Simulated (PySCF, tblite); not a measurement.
# C₃H₈BrPSi: geometry, infrared bands and NMR shifts

Wanted: the infrared bands and NMR shifts of C₃H₈BrPSi (`P[SiH2]C1(Br)CC1`), by calculation.

Programs: tblite 0.8.0 and PySCF 2.14.0, with density-fitted response routines of our own. Each step states its level of theory. These are calculated values for one molecule in the gas phase, unless marked as measured. Atoms count from 0, in the outputs and in this text.

**1. The molecule as given**

14 atoms, charge 0, multiplicity 1; geometry from: force field or distance geometry start.

Bonds of the start (Å): P0–Si1 2.22, Si1–C2 1.85, C2–Br3 1.93, C2–C4 1.53, C4–C5 1.50, C5–C2 1.49, P0–H6 1.47, P0–H7 1.46, Si1–H8 1.48, Si1–H9 1.48, C4–H10 1.10, C4–H11 1.12, C5–H12 1.11, C5–H13 1.09.

**2. Relaxing the molecule with GFN2-xTB**

What the job is given:

```
{"job": {"kind": "relax", "xc": "GFN2-xTB", "basis": "xTB"}, "charge": 0, "multiplicity": 1}
P      2.756400    -0.255500    -0.140200
Si     0.975700    -0.118700     1.182200
C     -0.502800    -0.389400     0.106600
Br    -0.178200    -1.277200    -1.579100
C     -1.439500     0.818000     0.098300
C     -1.885700    -0.509800     0.643000
H      3.479600     1.018600    -0.116300
H      2.283600    -0.389000    -1.511400
H      1.002700     1.258300     1.732300
H      1.091200    -1.131600     2.250500
H     -1.197600     1.602900     0.825200
H     -1.716900     1.099200    -0.952600
H     -2.583300    -1.096200     0.008200
H     -2.085900    -0.630200     1.711200
```

Started as:

```sh
OMP_NUM_THREADS=1 python probes_run.py task.json out
```

One launch serves the whole session: the jobs run in the order shown.

What it wrote:

```text
step      E/eV     max force
  0    -510.72131    1.600
  1    -510.91403    1.322
  2    -511.12732    1.178
  3    -511.21173    1.245
  4    -511.32211    0.585
  5    -511.34571    0.384
  6    -511.36100    0.316
  7    -511.36872    0.209
  8    -511.37771    0.317
  9    -511.38694    0.305
 10    -511.39553    0.198
 11    -511.40230    0.195
 12    -511.40843    0.193
 13    -511.41557    0.270
 14    -511.42298    0.228
 15    -511.42883    0.162
 16    -511.43310    0.157
 17    -511.43684    0.147
 18    -511.44093    0.225
 19    -511.44601    0.243
 20    -511.45184    0.208
 21    -511.45717    0.228
 22    -511.46110    0.186
 23    -511.46383    0.164
 24    -511.46553    0.120
 25    -511.46672    0.074
 26    -511.46788    0.081
 27    -511.46902    0.085
 28    -511.47004    0.088
 29    -511.47086    0.078
 30    -511.47148    0.059
 31    -511.47197    0.052
 32    -511.47237    0.047
 33    -511.47270    0.054
 34    -511.47299    0.040
 35    -511.47325    0.043
 36    -511.47350    0.041
 37    -511.47376    0.044
 38    -511.47408    0.049
 39    -511.47445    0.055
 40    -511.47480    0.054
 41    -511.47509    0.040
 42    -511.47541    0.048
 43    -511.47589    0.068
 44    -511.47667    0.083
 45    -511.47766    0.101
 46    -511.47852    0.080
 47    -511.47927    0.070
 48    -511.48005    0.072
 49    -511.48101    0.088
 50    -511.48275    0.151
 51    -511.48554    0.201
 52    -511.48919    0.202
 53    -511.49296    0.124
 54    -511.49345    0.256
 55    -511.49629    0.235
 56    -511.49845    0.140
 57    -511.50000    0.105
 58    -511.50528    0.168
 59    -511.50677    0.109
 60    -511.50943    0.117
 61    -511.51637    0.213
 62    -511.52226    0.153
 63    -511.52383    0.228
 64    -511.52619    0.112
 65    -511.52711    0.063
 66    -511.52795    0.077
 67    -511.52899    0.104
 68    -511.53016    0.098
 69    -511.53115    0.058
 70    -511.53191    0.059
 71    -511.53262    0.070
 72    -511.53331    0.076
 73    -511.53377    0.046
 74    -511.53399    0.037
 75    -511.53411    0.026
 76    -511.53419    0.030
 77    -511.53428    0.029
 78    -511.53438    0.036
 79    -511.53452    0.038
 80    -511.53469    0.043
 81    -511.53492    0.041
 82    -511.53515    0.028
 83    -511.53526    0.018
 84    -511.53532    0.021
 85    -511.53539    0.023
 86    -511.53546    0.025
 87    -511.53555    0.026
 88    -511.53565    0.025
 89    -511.53576    0.019
 90    -511.53586    0.033
 91    -511.53605    0.024
 92    -511.53635    0.032
 93    -511.53667    0.041
 94    -511.53639    0.110
 95    -511.53697    0.033
 96    -511.53711    0.029
 97    -511.53748    0.028
 98    -511.53761    0.030
 99    -511.53787    0.043
100    -511.53803    0.041
101    -511.53822    0.046
102    -511.53840    0.049
103    -511.53859    0.056
104    -511.53874    0.038
105    -511.53882    0.057
106    -511.53891    0.022
107    -511.53896    0.021
108    -511.53900    0.013
109    -511.53902    0.011
110    -511.53903    0.011
111    -511.53905    0.009
```

Step by step: (not every step is listed)

| step | energy from step 0 (eV) | largest force (eV/Å) |
| --- | --- | --- |
| 0 | 0.0000 | 1.6001 |
| 1 | -0.1927 | 1.3217 |
| 2 | -0.4060 | 1.1776 |
| 3 | -0.4904 | 1.2446 |
| 4 | -0.6008 | 0.5851 |
| 5 | -0.6244 | 0.3835 |
| 6 | -0.6397 | 0.3160 |
| 7 | -0.6474 | 0.2088 |
| 8 | -0.6564 | 0.3169 |
| 17 | -0.7155 | 0.1471 |
| 26 | -0.7466 | 0.0811 |
| 35 | -0.7519 | 0.0431 |
| 44 | -0.7554 | 0.0828 |
| 53 | -0.7716 | 0.1237 |
| 62 | -0.8010 | 0.1527 |
| 71 | -0.8113 | 0.0701 |
| 80 | -0.8134 | 0.0433 |
| 89 | -0.8144 | 0.0194 |
| 98 | -0.8163 | 0.0303 |
| 106 | -0.8176 | 0.0220 |
| 107 | -0.8176 | 0.0215 |
| 108 | -0.8177 | 0.0126 |
| 109 | -0.8177 | 0.0112 |
| 110 | -0.8177 | 0.0108 |
| 111 | -0.8177 | 0.0090 |

Distances of close pairs at the start and the end, largest changes first:

| bond | before (Å) | after (Å) | change (Å) |
| --- | --- | --- | --- |
| P0–H6 | 1.465 | 1.385 | -0.080 |
| P0–H7 | 1.457 | 1.387 | -0.069 |
| Si1–C2 | 1.848 | 1.895 | +0.046 |
| C4–H11 | 1.123 | 1.080 | -0.042 |
| C2–C4 | 1.528 | 1.497 | -0.032 |
| C5–H12 | 1.111 | 1.080 | -0.031 |
| C2–Br3 | 1.933 | 1.952 | +0.019 |
| C4–H10 | 1.097 | 1.081 | -0.016 |

The next job starts from the end point, and lists it.

**3. Vibrational analysis with GFN2-xTB**

What the job is given:

```
{"job": {"kind": "ir", "xc": "GFN2-xTB", "basis": "xTB"}, "charge": 0, "multiplicity": 1}
P      2.654076     0.003760    -0.549099
Si     1.086131    -0.331391     1.007040
C     -0.571745    -0.500981     0.105460
Br    -0.539989    -1.982697    -1.164726
C     -1.400891     0.682814    -0.283270
C     -1.880415    -0.247761     0.784309
H      3.620966     0.390042     0.363839
H      2.292950     1.315207    -0.822650
H      0.901071     0.749331     1.986675
H      1.355186    -1.596023     1.693792
H     -1.043038     1.661610     0.004084
H     -1.907015     0.670546    -1.237484
H     -2.713034    -0.897067     0.557311
H     -1.854931     0.082136     1.812578
```

What it wrote:

```text
mode    cm-1     km/mol
  1      21.2      0.87
  2      72.4      0.28
  3      81.9      6.74
  4     153.2      2.22
  5     233.7      1.56
  6     247.0      8.11
  7     320.5      3.18
  8     378.1      0.16
  9     415.6     50.65
 10     498.4     11.26
 11     567.7     11.33
 12     648.5    252.53
 13     687.1     33.39
 14     696.4     14.36
 15     728.7    156.44
 16     766.0    210.11
 17     798.3      1.62
 18     922.8      2.26
 19     970.9      3.04
 20     987.7     11.96
 21    1070.8      3.28
 22    1071.7      1.49
 23    1111.5      2.30
 24    1133.6     17.66
 25    1140.9      0.44
 26    1336.6      9.56
 27    1435.5      3.76
 28    1475.0      8.45
 29    2199.0    292.44
 30    2257.0    102.84
 31    2287.1    164.27
 32    2367.4    147.65
 33    3070.6     11.20
 34    3080.4      6.44
 35    3087.0      4.33
 36    3099.1     30.92
```

Hardware: 1 thread of Arm Neoverse N1, shared host.

Which atoms move in the most intense modes:

| cm⁻¹ | km/mol | atoms |
| --- | --- | --- |
| 416 | 50.6 | H9 37 %, H8 30 %, Si1 14 % |
| 648 | 252.5 | H8 31 %, H6 28 %, H9 18 %, H7 11 % |
| 729 | 156.4 | H6 22 %, H9 21 %, H7 21 %, Si1 14 % |
| 766 | 210.1 | H8 45 %, H9 42 % |
| 2199 | 292.4 | H8 97 % |
| 2257 | 102.8 | H9 83 % |
| 2287 | 164.3 | H7 52 %, H6 31 %, H9 13 % |
| 2367 | 147.7 | H6 62 %, H7 35 % |

**4. Shielding tensors: PBE0/pcSseg-1**

The job, as its differences from that of step 3:

```diff
@@ -1,2 +1,2 @@
-{"job": {"kind": "ir", "xc": "GFN2-xTB", "basis": "xTB"}, "charge": 0, "multiplicity": 1}
+{"job": {"kind": "nmr", "xc": "PBE0", "basis": "pcSseg-1"}, "charge": 0, "multiplicity": 1}
 P      2.654076     0.003760    -0.549099
```

Method: GIAO PBE0/pcSseg-1 NMR shielding, non-relativistic, gas phase.

What it wrote:

```text
coarse grid: 55472 points
cycle   1  E = -3323.0656688364  dE = -6.188e-01  |g| = 7.228e-01  |ddm| = 3.508e+00
cycle   2  E = -3323.0718132127  dE = -6.144e-03  |g| = 4.176e-01  |ddm| = 5.796e-01
cycle   3  E = -3323.0907024355  dE = -1.889e-02  |g| = 1.298e-01  |ddm| = 3.932e-01
cycle   4  E = -3323.0943758759  dE = -3.673e-03  |g| = 2.679e-02  |ddm| = 1.464e-01
cycle   5  E = -3323.0945476442  dE = -1.718e-04  |g| = 3.853e-03  |ddm| = 3.368e-02
cycle   6  E = -3323.0945514278  dE = -3.784e-06  |g| = 8.516e-04  |ddm| = 7.281e-03
final grid: 113528 points
cycle   7  E = -3323.0945640846  dE = -3.482e-08  |g| = 8.926e-04  |ddm| = 2.947e-03
cycle   8  E = -3323.0945639919  dE =  9.271e-08  |g| = 1.094e-03  |ddm| = 2.701e-03
cycle   9  E = -3323.0945642975  dE = -3.057e-07  |g| = 1.790e-04  |ddm| = 1.356e-03
cycle  10  E = -3323.0945643058  dE = -8.253e-09  |g| = 1.505e-05  |ddm| = 2.213e-04
cycle  11  E = -3323.0945643059  dE = -7.367e-11  |g| = 3.100e-06  |ddm| = 2.586e-05
converged SCF energy = -3323.0945643059

GIAO shielding tensors (ppm)
atom      isotropic    diamagn.    paramagn.     s11        s22        s33       span
  0 P      628.427     966.610    -338.183    562.957    614.580    707.745    144.787
  1 Si     373.278     879.798    -506.520    326.183    366.143    427.508    101.324
  2 C      155.395     250.623     -95.228    113.367    128.594    224.224    110.858
  3 Br    2089.027    3122.884   -1033.858   1517.966   1749.534   2999.579   1481.613
  4 C      170.728     249.265     -78.537    127.179    176.999    208.005     80.826
  5 C      169.411     253.416     -84.006    125.989    176.390    205.852     79.863
  6 H       30.735      28.852       1.883     25.224     26.625     40.357     15.133
  7 H       30.469      30.303       0.166     24.413     28.663     38.331     13.918
  8 H       27.390      29.777      -2.387     22.612     26.207     33.351     10.740
  9 H       27.038      28.604      -1.566     22.976     25.568     32.570      9.594
 10 H       30.943      31.274      -0.331     24.629     27.830     40.370     15.741
 11 H       30.579      30.507       0.072     24.455     28.658     38.623     14.168
 12 H       30.421      31.141      -0.720     23.844     28.745     38.674     14.830
 13 H       30.785      31.332      -0.547     24.133     27.611     40.612     16.478
```

Run time: 52 s. Hardware: 1 thread of Arm Neoverse N1, shared host; peak memory 0.86 GiB.

Shifts follow as δ = σ(reference) − σ, with reference shieldings (ppm) from runs at the same level and on the same kind of geometry: 1H TMS 31.72, 13C TMS 186.9, 29Si TMS 349.2, 31P H3PO4 318.4, 79Br HBr 2622. The references are single molecules in the gas phase, so shifts against H2O, NH3, PH3, H3PO4 or CFCl3 are not on the usual liquid scales and can be off by tens of ppm. Atoms listed in one row are averaged.

| atoms | environment | σ (ppm) | δ (ppm) | δ scaled to CDCl3 |
| --- | --- | --- | --- | --- |
| C2 | three-membered-ring carbon bearing a halogen | 155.4 | 31.5 | 14.0 |
| C4, C5 | three-membered-ring carbon | 170.1 | 16.9 | 14.5 |
| H8, H9 | hydrogen on a silicon bonded to C, P | 27.21 | 4.50 | – |
| H11, H12 | hydrogen on a three-membered-ring carbon | 30.50 | 1.22 | 1.25 |
| H6, H7 | hydrogen on a phosphorus bonded to Si | 30.60 | 1.11 | – |
| H10, H13 | hydrogen on a three-membered-ring carbon | 30.86 | 0.85 | 0.91 |
| P0 | phosphorus bonded to Si, 2 H | 628.4 | -310.1 | – |
| Si1 | silicon bonded to C, P, 2 H | 373.3 | -24.1 | – |
| Br3 | bromine bonded to C | 2089 | 533 | – |

The scaled column applies a straight-line fit of computed shieldings to shifts measured in CDCl3, with any fitted terms for Cl, Br or S neighbours (root-mean-square error 0.16 ppm for H, 1.9 ppm for C).

Charges from the same density, by scheme (e):

| atoms | Mulliken | IAO | Hirshfeld | ESP fit |
| --- | --- | --- | --- | --- |
| P0 | -0.19 | -0.08 | -0.01 | -0.35 |
| Si1 | 0.55 | 0.59 | 0.27 | 0.32 |
| C2 | -0.59 | -0.29 | -0.07 | -0.09 |
| Br3 | -0.10 | -0.05 | -0.03 | -0.08 |
| C4, C5 | -0.13 | -0.28 | -0.09 | -0.26 |

Mayer bond orders: P0–Si1 1.03, Si1–C2 0.78, C2–Br3 1.02, C2–C4 0.92, C4–C5 0.96, C5–C2 0.92.

Ring of atoms C2, C4, C5: NICS(0) -43.1, NICS(1) -8.4, NICS(1)zz -21.9 ppm (means of both faces).

The two faces differ (NICS(1)zz -19.3 and -24.4 ppm).

In rings of three or four atoms NICS is ruled by the nearby σ bonds, so it says little on aromaticity.

**5. Summary of results**

| quantity | value |
| --- | --- |
| strongest single infrared mode (GFN2-xTB) | 2199 cm⁻¹, 292 km/mol |
| zero-point energy (GFN2-xTB) | 59.2 kcal/mol |
| 13C shifts against TMS (PBE0/pcSseg-1, means over atoms taken as alike) | 31.5, 16.9 ppm |
| 1H shifts against TMS (PBE0/pcSseg-1, means over atoms taken as alike) | 4.50, 1.22, 1.11, 0.85 ppm |
| 31P shifts against H3PO4 (PBE0/pcSseg-1) | -310.1 ppm |
| 29Si shifts against TMS (PBE0/pcSseg-1) | -24.1 ppm |
| 79Br shifts against HBr (PBE0/pcSseg-1) | 533 ppm |

What this shows: Relaxing lowered the energy by 0.818 eV in 111 steps; the close pair that moved most is P0–H6, from 1.465 to 1.385 Å. No mode is imaginary among the 36: a minimum at this level. The strongest single mode, at 2199 cm⁻¹, moves mainly H8. GFN2-xTB is a fitted tight-binding method: band positions and strengths are rough. Its intensities can rank the bands wrongly. C2 stands next to heavy halogen, whose spin-orbit shielding this run leaves out, so the computed shift lies too far downfield, most of all for carbon beside Br or I. At PBE0/pcSseg-1: The largest span, 1482 ppm, is at Br3, where the paramagnetic term is -1034 ppm. Spin-orbit coupling is left out, which matters for shieldings and couplings at and beside the heavy atoms.
